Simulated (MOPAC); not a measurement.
# SiHBrClO (SMILES O[Si](Cl)Br): MNDO

Aim: the vertical ionisation energy of SiHBrClO at MNDO, from 2 runs. 

The calculation is run with MOPAC 23.2.5.

8 further runs of the same task are left out: 8 set aside as unsound or not needed.

## (1) The system as given

SiHBrClO has 5 atoms, charge 0, and is taken as a doublet. As SMILES, `O[Si](Cl)Br`. The shape was relaxed beforehand at MNDO. This is one conformer, not always the lowest.

Bond lengths: O1–Si2 1.598 Å, Si2–Cl3 2.096 Å, Si2–Br4 2.208 Å, O1–H5 0.930 Å. Angles: O1–Si2–Cl3 108.3°, O1–Si2–Br4 115.2°, Cl3–Si2–Br4 120.5°, Si2–O1–H5 133.2°.

## (2) The harmonic vibrations at MNDO

input.mop

```
UHF FORCE CHARGE=0 THERMO DOUBLET MNDO THREADS=1 AUX(PRECISION=6)
BrClHOSi, MNDO
O[Si](Cl)Br
O 0.469304 1 0.902621 1 -0.661261 1
Si -0.136944 1 0.002851 1 0.511553 1
Cl -1.784410 1 -1.046615 1 -0.248466 1
Br 1.355725 1 -1.020497 1 1.777112 1
H 0.189101 1 1.091797 1 -1.527796 1
```

The run is started by

```console
mopac input.mop
```

input.out:

```text
MOPAC v23.2.5
MNDO CALCULATION RESULTS
[...]
           Empirical Formula: H O Si Cl Br  =     5 atoms
      MOLECULAR POINT GROUP   :   C1
[...]
 DIPOLE           X         Y         Z       TOTAL
 POINT-CHG.    -1.277    -1.028    -2.780     3.228
 HYBRID        -1.570     1.371     0.680     2.192
 SUM           -2.847     0.343    -2.100     3.554
          GRADIENT NORM =   0.06182
[...]
          ZERO POINT ENERGY      10.901 KCAL/MOL
[...]
 FREQUENCY            96.98         Si2 -- Br4         +29.1% (235.4%)      4.4%
[...]
 FREQUENCY           170.08         O 1 -- Si2         +69.4% (333.3%)      0.6%
[...]
 FREQUENCY           562.11         Si2 -- Cl3         +48.1% ( 96.7%)     96.6%
[...]
 FREQUENCY           709.77         O 1 -- H 5         +65.9% ( 94.4%)      0.0%
[...]
 FREQUENCY          1057.14         O 1 -- Si2         +58.8% (100.4%)     98.0%
[...]
 FREQUENCY          4118.80         O 1 -- H 5         +99.5% (100.0%)     99.9%
[...]
   TEMP. (K)   PARTITION FUNCTION   H.O.F.    ENTHALPY  HEAT CAPACITY ENTROPY
                                   KCAL/MOL   CAL/MOLE    CAL/K/MOL  CAL/K/MOL
 298.00  VIB.     0.1240D+02                  1840.0955    11.0499    11.1784
         ROT.     0.3248D+06                   888.2803     2.9808    28.2004
         INT.     0.4028D+07                  2728.3758    14.0307    39.3787
         TRA.     0.1965D+28                  1480.4672     4.9680    41.1251
         TOT.                     -111.743    4208.8430    18.9987    80.5039
 200.00  VIB.     0.4343D+01                   863.5999     8.6869     7.2362
         ROT.     0.1786D+06                   596.1613     2.9808    27.0117
[...]
           FORCE CONSTANT IN CARTESIAN COORDINATES (Millidynes/A)
    ATOM   CHEMICAL       X               Y               Z
   NUMBER   SYMBOL  FORCE CONSTANT  FORCE CONSTANT  FORCE CONSTANT
      1       O       10.420857        5.361969        0.269860
      2      Si        7.182500        3.642372        1.143944
      3      Cl        0.481545        2.437750        0.050424
      4      Br        0.488410        0.973022        0.776246
      5       H        4.868479        4.871901        0.124474
[...]
 * JOB ENDED NORMALLY *
[...]
```

It took 0.08 s on 1 thread of AMD EPYC 9R14 (Zen 4), shared host.

## (3) The singlet cation: a single-point energy at MNDO

job.mop

```
CHARGE=1 1SCF DISP MNDO AUX(PRECISION=6) THREADS=1
BrClHOSi, MNDO

O 0.469304 1 0.902621 1 -0.661261 1
Si -0.136944 1 0.002851 1 0.511553 1
Cl -1.784410 1 -1.046615 1 -0.248466 1
Br 1.355725 1 -1.020497 1 1.777112 1
H 0.189101 1 1.091797 1 -1.527796 1
```

The run is started by

```console
mopac job.mop
```

job.out:

```text
MOPAC v23.2.5
MNDO CALCULATION RESULTS

 *  MNDO       - The MNDO Hamiltonian to be used
 *
 *
 *
 *                 CHARGE ON SYSTEM = +1
 *
 *
 *
 *  1SCF       - DO 1 SCF AND THEN STOP
 *  THREADS=1  - MULTI-THREADING NOT USED
 *  AUX        - OUTPUT AUXILIARY INFORMATION
 *  DISP       - PRINT DISPERSION AND HYDROGEN BOND ENERGIES
CHARGE=1 1SCF DISP MNDO AUX(PRECISION=6) THREADS=1
 BrClHOSi, MNDO

   ATOM   CHEMICAL          X               Y               Z
  NUMBER   SYMBOL      (ANGSTROMS)     (ANGSTROMS)     (ANGSTROMS)

     1       O          0.46930400  *   0.90262100  *  -0.66126100  *
     2      Si         -0.13694400  *   0.00285100  *   0.51155300  *
     3      Cl         -1.78441000  *  -1.04661500  *  -0.24846600  *
     4      Br          1.35572500  *  -1.02049700  *   1.77711200  *
     5       H          0.18910100  *   1.09179700  *  -1.52779600  *

          CARTESIAN COORDINATES

    NO.       ATOM           X           Y           Z

     1         O          0.4693      0.9026     -0.6613
     2        Si         -0.1369      0.0029      0.5116
     3        Cl         -1.7844     -1.0466     -0.2485
     4        Br          1.3557     -1.0205      1.7771
     5         H          0.1891      1.0918     -1.5278

           Empirical Formula: H O Si Cl Br  =     5 atoms

      MOLECULAR POINT GROUP   :   C1

      RHF CALCULATION, NO. OF DOUBLY OCCUPIED LEVELS = 12

 -------------------------------------------------------------------------------
 CHARGE=1 1SCF DISP MNDO AUX(PRECISION=6) THREADS=1
 BrClHOSi, MNDO

     1SCF WAS SPECIFIED, SO BFGS WAS NOT USED
     SCF FIELD WAS ACHIEVED

                              MNDO CALCULATION

          FINAL HEAT OF FORMATION =         93.95783 KCAL/MOL =     393.11957 KJ/MOL

          TOTAL ENERGY            =     -25834.67896 KCAL/MOL = ELECTRONIC ENERGY + CORE-CORE REPULSION
          ENERGY OF ATOMS         =      25928.63679 KCAL/MOL
                              SUM =         93.95783 KCAL/MOL
          DISPERSION ENERGY       =          0.00000 KCAL/MOL
                              SUM =         93.95783 KCAL/MOL = FINAL HEAT OF FORMATION

          TOTAL ENERGY            =      -1120.29771 EV
          ELECTRONIC ENERGY       =      -2332.10536 EV
          CORE-CORE REPULSION     =       1211.80765 EV
          COSMO AREA              =        125.67 SQUARE ANGSTROMS
          COSMO VOLUME            =        115.80 CUBIC ANGSTROMS

          IONIZATION POTENTIAL    =         17.766989 EV
          HOMO LUMO ENERGIES (EV) =        -17.767 -8.639
          NO. OF FILLED LEVELS    =         12
          MOLECULAR WEIGHT        =        160.4498         POINT GROUP:  C1

          MOLECULAR DIMENSIONS (Angstroms)

            Atom       Atom       Distance
            H     5   Br     4     4.09209
           Cl     3    O     1     2.92631
            H     5   Si     2     0.62855

          SCF CALCULATIONS        =          1

          WALL-CLOCK TIME         =      0.008 SECONDS
          COMPUTATION TIME        =      0.006 SECONDS

   ATOM   CHEMICAL          X               Y               Z
  NUMBER   SYMBOL      (ANGSTROMS)     (ANGSTROMS)     (ANGSTROMS)

     1       O          0.46930400  *   0.90262100  *  -0.66126100  *
     2      Si         -0.13694400  *   0.00285100  *   0.51155300  *
     3      Cl         -1.78441000  *  -1.04661500  *  -0.24846600  *
     4      Br          1.35572500  *  -1.02049700  *   1.77711200  *
     5       H          0.18910100  *   1.09179700  *  -1.52779600  *

                             CARTESIAN COORDINATES

   1    O        0.469304000     0.902621000    -0.661261000
   2   Si       -0.136944000     0.002851000     0.511553000
   3   Cl       -1.784410000    -1.046615000    -0.248466000
   4   Br        1.355725000    -1.020497000     1.777112000
   5    H        0.189101000     1.091797000    -1.527796000

           Empirical Formula: H O Si Cl Br  =     5 atoms

      MOLECULAR POINT GROUP   :   C1

                  EIGENVALUES
 -47.14074 -32.15762 -31.04070 -26.42289 -23.31693 -20.83898 -19.93968 -18.92058
 -18.59031 -18.53591 -17.83321 -17.76699  -8.63915  -6.74284  -6.05757  -3.82187
   0.64222

              NET ATOMIC CHARGES AND DIPOLE CONTRIBUTIONS

  ATOM NO.   TYPE          CHARGE      No. of ELECS.   s-Pop       p-Pop
    1          O          -0.582092        6.5821     1.75419     4.82790
    2         Si           1.605426        2.3946     1.08300     1.31158
    3         Cl          -0.260468        7.2605     1.98984     5.27063
    4         Br          -0.069564        7.0696     1.99525     5.07432
    5          H           0.306698        0.6933     0.69330
 DIPOLE           X         Y         Z       TOTAL
 POINT-CHG.    -1.775     3.841    -0.795     4.305
 HYBRID        -0.507     0.878    -0.812     1.299
 SUM           -2.282     4.719    -1.606     5.483

          ATOMIC ORBITAL ELECTRON POPULATIONS

     Atom    s        px        py        pz
    1  O   1.75419   1.77128   1.74381   1.31281
    2 Si   1.08300   0.47142   0.35982   0.48033
    3 Cl   1.98984   1.61093   1.79168   1.86801
    4 Br   1.99525   1.57518   1.75099   1.74815
    5  H   0.69330

 *                    *
 * JOB ENDED NORMALLY *
 *                    *

 TOTAL JOB TIME:             0.01 SECONDS

 == MOPAC DONE ==
```

Wall time 0.04 s (1 thread of AMD EPYC 9R14 (Zen 4), shared host).

## (4) What came out

At MNDO:

| quantity | value |
| --- | --- |
| run 2, MNDO: heat of formation | -111.7 kcal/mol |
| run 2, MNDO: lowest harmonic wavenumber | 97 cm⁻¹ |
| run 2, MNDO: highest harmonic wavenumber | 4119 cm⁻¹ |
| run 2, MNDO: zero-point energy | 45.6 kJ/mol |
| singlet cation: total energy | -41.17018 Eh |
| singlet cation: HOMO energy | -17.77 eV |
| singlet cation: LUMO energy | -8.64 eV |
| singlet cation: HOMO–LUMO gap | 9.13 eV |
| singlet cation: heat of formation | 94.0 kcal/mol |
| vertical ionisation energy (to the singlet cation) | 8.920 eV |

**Reading.** The vertical ionisation energy comes to 8.92 eV (206 kcal/mol). Only the singlet of the ionised species was computed; a triplet could lie lower. All 9 modes (run 2, MNDO) are real, so the shape is a minimum at this level.
